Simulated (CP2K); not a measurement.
**GFN2-xTB run of AlSiH4OF (SMILES [F][AlH][O][SiH3])**

Aim: the vertical electron affinity of AlSiH4OF at GFN2-xTB, from 2 runs. 

Program for the calculation: CP2K 2026.2.

4 further runs of the same task are left out: 3 that didn't finish, 1 set aside as unsound or not needed.

**1. The structure to begin with**

AlSiH4OF has 8 atoms, charge 0, and is taken as a singlet. As SMILES, `[F][AlH][O][SiH3]`. The shape comes from GFN2-xTB, which is rough for such elements, and wasn't checked as a minimum. This is one conformer, not always the lowest.

Bond lengths: F1–Al2 1.647 Å, Al2–O3 1.663 Å, O3–Si4 1.642 Å, Al2–H5 1.498 Å, Si4–H6 1.463 Å, Si4–H7 1.463 Å, Si4–H8 1.462 Å. Angles: F1–Al2–O3 123.0°, Al2–O3–Si4 178.4°, F1–Al2–H5 118.0°, O3–Al2–H5 119.0°, O3–Si4–H6 105.9°, O3–Si4–H7 105.9°, O3–Si4–H8 106.8°, H6–Si4–H7 112.5°, H6–Si4–H8 112.7°, H7–Si4–H8 112.4°.

**2. Energy and forces at GFN2-xTB**

molecule.xyz reads:

```xyz
8

F     -1.596520    -2.064230     1.576130
Al    -0.746370    -0.654720     1.513620
O     -0.062350    -0.069660     0.115180
Si     0.621760     0.546410    -1.244380
H     -0.593650     0.130160     2.780010
H     -0.402530     1.387440    -1.863870
H      1.781610     1.316970    -0.796380
H      0.998040    -0.592380    -2.080320
```

gas.inp reads:

```
&GLOBAL
    PROJECT gas
    RUN_TYPE ENERGY_FORCE
    PRINT_LEVEL MEDIUM
&END GLOBAL

&FORCE_EVAL
    METHOD QUICKSTEP
    &DFT
        CHARGE 0
        MULTIPLICITY 1
        &QS
            METHOD XTB
            EPS_DEFAULT 1.0E-10
            &XTB
                GFN_TYPE TBLITE
                &TBLITE
                    METHOD GFN2
                &END TBLITE
                CHECK_ATOMIC_CHARGES F
            &END XTB
        &END QS
        ! isolated system
        &POISSON
            PERIODIC NONE
            POISSON_SOLVER ANALYTIC
        &END POISSON
        &SCF
            SCF_GUESS ATOMIC
            EPS_SCF 1.0E-06
            MAX_SCF 150
            ADDED_MOS 8
            &DIAGONALIZATION
                ALGORITHM STANDARD
            &END DIAGONALIZATION
            &MIXING
                METHOD DIRECT_P_MIXING
                ALPHA 0.4
            &END MIXING
        &END SCF
        ! extra output
        &PRINT
            &MOMENTS
                PERIODIC F
                REFERENCE COM
                MAX_MOMENT 1
            &END MOMENTS
            &MO ON
                ENERGIES T
                OCCUPATION_NUMBERS T
                NDIGITS 6
                &EACH
                    QS_SCF 0
                &END EACH
                ADD_LAST NUMERIC
            &END MO
            &HIRSHFELD OFF
            &END HIRSHFELD
        &END PRINT
    &END DFT
    &SUBSYS
        &CELL
            ABC [angstrom] 19.4 19.5 20.9
            PERIODIC NONE
        &END CELL
        &TOPOLOGY
            COORD_FILE_NAME molecule.xyz
            COORD_FILE_FORMAT XYZ
            &CENTER_COORDINATES
            &END CENTER_COORDINATES
        &END TOPOLOGY
    &END SUBSYS
    ! extra output
    &PRINT
        &FORCES ON
        &END FORCES
    &END PRINT
&END FORCE_EVAL
```

Launch:

```bash
$ OMP_NUM_THREADS=1 cp2k.psmp gas.inp > gas.out
```

The log of the run:

```text
CP2K| version string:                                       CP2K version 2026.2
[...]
 GLOBAL| Method name                                                        CP2K
[...]
 GLOBAL| Run type                                                   ENERGY_FORCE
[...]
                             - Atoms:                                          8
[...]
                             - Spherical basis functions:                     30
[...]
 Number of electrons:                                                         24
[...]
  *** SCF run converged in    16 steps ***
[...]
  Fermi energy:                                                -0.28188866742962
[...]
 TB_DIPOLE| Moment [Debye]          1.23698092       1.63037757      -1.04300118
 TB_DIPOLE| Derivative [a.u.]       0.00000000       0.00000000       0.00000000
[...]
 ENERGY| Total FORCE_EVAL ( QS ) energy [hartree]            -13.855400761796853
 FORCES| Atomic forces [hartree/bohr]
 FORCES|   Atom     x               y               z               |f|
 FORCES|      1 -1.18357967E-04 -3.26480626E-04  2.04197274E-05   3.47872351E-04
 FORCES|      2 -1.46758628E-05  4.93181348E-04  4.77553835E-04   6.86659223E-04
 FORCES|      3  1.63449267E-04 -1.70297053E-05 -1.11589231E-04   1.98639951E-04
 FORCES|      4 -1.52076053E-04  2.44124442E-05  5.00579115E-05   1.61953350E-04
 FORCES|      5  1.70925855E-05 -2.10944056E-04 -3.64026261E-04   4.21075611E-04
 FORCES|      6  5.58557084E-05  3.83716068E-05 -6.66793319E-05   9.50703617E-05
 FORCES|      7  4.85532450E-05  3.23703792E-05  2.22695653E-05   6.24595276E-05
 FORCES|      8  1.59076942E-07 -3.38813902E-05 -2.80062156E-05   4.39581849E-05
 FORCES| Sum    -2.40489594E-17  5.24143988E-17  4.76642380E-17
 FORCES| Total atomic force                                       7.48164503E-17
[...]
```

Run time: 0.24 s. Hardware: 1 thread of Arm Neoverse V2, shared host.

**3. The doublet anion at the same level**

molecule.xyz is that of step 2.

gas.inp reads:

```
&GLOBAL
  PROJECT gas
  RUN_TYPE ENERGY_FORCE
  PRINT_LEVEL MEDIUM
&END GLOBAL

&FORCE_EVAL
  METHOD QS
  &DFT
    CHARGE -1
    MULTIPLICITY 2
    UKS T
    &QS
      METHOD XTB
      EPS_DEFAULT 1.0E-10
      &XTB
        GFN_TYPE TBLITE
        &TBLITE
          METHOD GFN2
        &END TBLITE
        CHECK_ATOMIC_CHARGES F
      &END XTB
    &END QS
    &POISSON
      PERIODIC NONE
      POISSON_SOLVER ANALYTIC
    &END POISSON
    &SCF
      SCF_GUESS ATOMIC
      EPS_SCF 1.0E-06
      MAX_SCF 150
      ADDED_MOS 2
      &DIAGONALIZATION
        ALGORITHM STANDARD
      &END DIAGONALIZATION
      &MIXING
        METHOD DIRECT_P_MIXING
        ALPHA 0.4
      &END MIXING
      &SMEAR ON
        METHOD FERMI_DIRAC
        ELECTRONIC_TEMPERATURE [K] 300
      &END SMEAR
    &END SCF
    &PRINT
      &MOMENTS
        PERIODIC F
        REFERENCE COM
        MAX_MOMENT 1
      &END MOMENTS
      &MO ON
        ENERGIES T
        OCCUPATION_NUMBERS T
        NDIGITS 6
        &EACH
          QS_SCF 0
        &END EACH
        ADD_LAST NUMERIC
      &END MO
      &HIRSHFELD OFF
      &END HIRSHFELD
    &END PRINT
  &END DFT
  &SUBSYS
    &CELL
      ABC [angstrom] 19.4 19.5 20.9
      PERIODIC NONE
    &END CELL
    &TOPOLOGY
      COORD_FILE_NAME molecule.xyz
      COORD_FILE_FORMAT XYZ
      &CENTER_COORDINATES
      &END CENTER_COORDINATES
    &END TOPOLOGY
  &END SUBSYS
  &PRINT
    &FORCES ON
    &END FORCES
  &END PRINT
&END FORCE_EVAL
```

Launch:

```bash
$ OMP_NUM_THREADS=1 cp2k.psmp -i gas.inp -o gas.out
```

The log of the run:

```text
CP2K| version string:                                       CP2K version 2026.2
[...]
 GLOBAL| Method name                                                        CP2K
[...]
 GLOBAL| Run type                                                   ENERGY_FORCE
[...]
                             - Atoms:                                          8
[...]
                             - Spherical basis functions:                     30
[...]
 Number of electrons:                                                         13
[...]
  *** SCF run converged in    23 steps ***
[...]
  Fermi energy:                                                -0.03143175447419
[...]
 TB_DIPOLE| Moment [Debye]          0.75540407       0.31932404      -2.34006746
 TB_DIPOLE| Derivative [a.u.]       0.00000000       0.00000000       0.00000000
[...]
 ENERGY| Total FORCE_EVAL ( QS ) energy [hartree]            -13.997349340560564
 FORCES| Atomic forces [hartree/bohr]
 FORCES|   Atom     x               y               z               |f|
 FORCES|      1 -1.78633972E-02 -2.87990240E-02  3.32081652E-03   3.40516162E-02
 FORCES|      2  1.06614970E-03  7.11511842E-04 -2.43725480E-03   2.75374931E-03
 FORCES|      3  1.79242288E-02  1.53300986E-02 -3.72622633E-02   4.40995030E-02
 FORCES|      4 -6.13780954E-03 -5.44624879E-03  1.32230414E-02   1.55622350E-02
 FORCES|      5  2.17494566E-03  1.57579385E-02  2.89600393E-02   3.30412907E-02
 FORCES|      6 -1.33644568E-03  1.89255956E-03 -2.29987569E-03   3.26455157E-03
 FORCES|      7  2.80532984E-03  1.71870786E-03 -8.65008898E-04   3.40177492E-03
 FORCES|      8  1.36699847E-03 -1.16554360E-03 -2.63949458E-03   3.19282137E-03
 FORCES| Sum    -4.25007252E-17 -9.10729825E-18 -9.32413868E-17
 FORCES| Total atomic force                                       1.02874733E-16
[...]
```

Wall time 0.28 s (1 thread of Arm Neoverse V2, shared host).

**4. Summary of results**

At GFN2-xTB:

| quantity | value |
| --- | --- |
| singlet AlSiH4OF: total energy | -13.85540 Eh |
| singlet AlSiH4OF: dipole moment (from atomic charges alone) | 2.30 D |
| singlet AlSiH4OF: HOMO energy | -11.57 eV |
| singlet AlSiH4OF: LUMO energy | -6.77 eV |
| singlet AlSiH4OF: HOMO–LUMO gap | 4.79 eV |
| singlet AlSiH4OF: largest force on an atom | 0.035 eV/Å |
| doublet anion: total energy | -13.99735 Eh |
| doublet anion: HOMO energy (highest over α and β) | -1.03 eV |
| doublet anion: LUMO energy (lowest over α and β) | -0.68 eV |
| doublet anion: largest force on an atom | 2.268 eV/Å |
| vertical electron affinity (to the doublet anion) | 3.863 eV |

In words: At fixed nuclei the extra electron is bound by 3.86 eV (373 kJ/mol). A minimal valence basis can't be trusted even for the sign of an electron affinity. No empirical shift is applied, and without it xTB methods put this difference several eV too high. The dipole (singlet AlSiH4OF) comes from point charges on the atoms alone, without atomic dipoles, so it is partial.
